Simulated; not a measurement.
# SiCl2: the cost of one run

Computed with an electronic-structure code (DFT PBE, scalar-relativistic, plane waves, PAW, unless a step's input says otherwise).

## Step 1: The system as given

The structure is tetragonal, space group P4/mmm (No. 123). Conventional cell: a = 3.931 Å, b = 3.931 Å, c = 5.574 Å, α = 90.00°, β = 90.00°, γ = 90.00°. Si (site symmetry 4/mmm) has 4 Cl at 2.78 Å in its first shell of neighbours. Around Cl (site symmetry 4/mmm) lie 2 Cl at 2.79 Å. Cl (site symmetry 4/mmm) has 4 Si at 2.78 Å and 2 Cl at 2.79 Å in its first shell of neighbours.

As a file:

```xyz
3
Lattice="3.9305 0.0000 0.0000 0.0000 3.9305 0.0000 0.0000 0.0000 5.5738" Properties=species:S:1:pos:R:3 pbc="T T T"
Si    1.9653    1.9653    2.7869
Cl    0.0000    0.0000    0.0000
Cl    0.0000    0.0000    2.7869
```

A structure generator made this guess: random cell by space group and Wyckoff sites (P4/mmm, No. 123). Its size is a rough estimate.

## Step 2: Probe: one point on a coarse mesh

input.yaml

```yaml
crystal:
  lattice:
    - [3.93051823, 0.0, 0.0]
    - [0.0, 3.93051823, 0.0]
    - [0.0, 0.0, 5.57381865]
  atoms:
    - { symbol: Si, position: [0.5, 0.5, 0.5] }
    - { symbol: Cl, position: [0.0, 0.0, 0.0] }
    - { symbol: Cl, position: [0.0, 0.0, 0.5] }
basis:
  ecutwfc: 420
kpoints:
  mp_grid: { grid: [4, 4, 4] }
hamiltonian:
  xc: pbe
scf:
  occupations: { method: gaussian, width: 0.1 }
  lower_state_search: "off"
output:
  forces: true
  stress: true
  eigenvalues: true
```

On the command line:

```
dft run input.yaml --threads 1 --pin off --max-ram 2560MiB --backend cpu --events-out ev --progress --plain --runs-dir out
```

Q: Estimate wall time and peak memory on 1 thread of Intel Xeon at 2.50GHz (Skylake/Cascade Lake), shared host.

About 3 s, with a peak of 0.33 GiB.
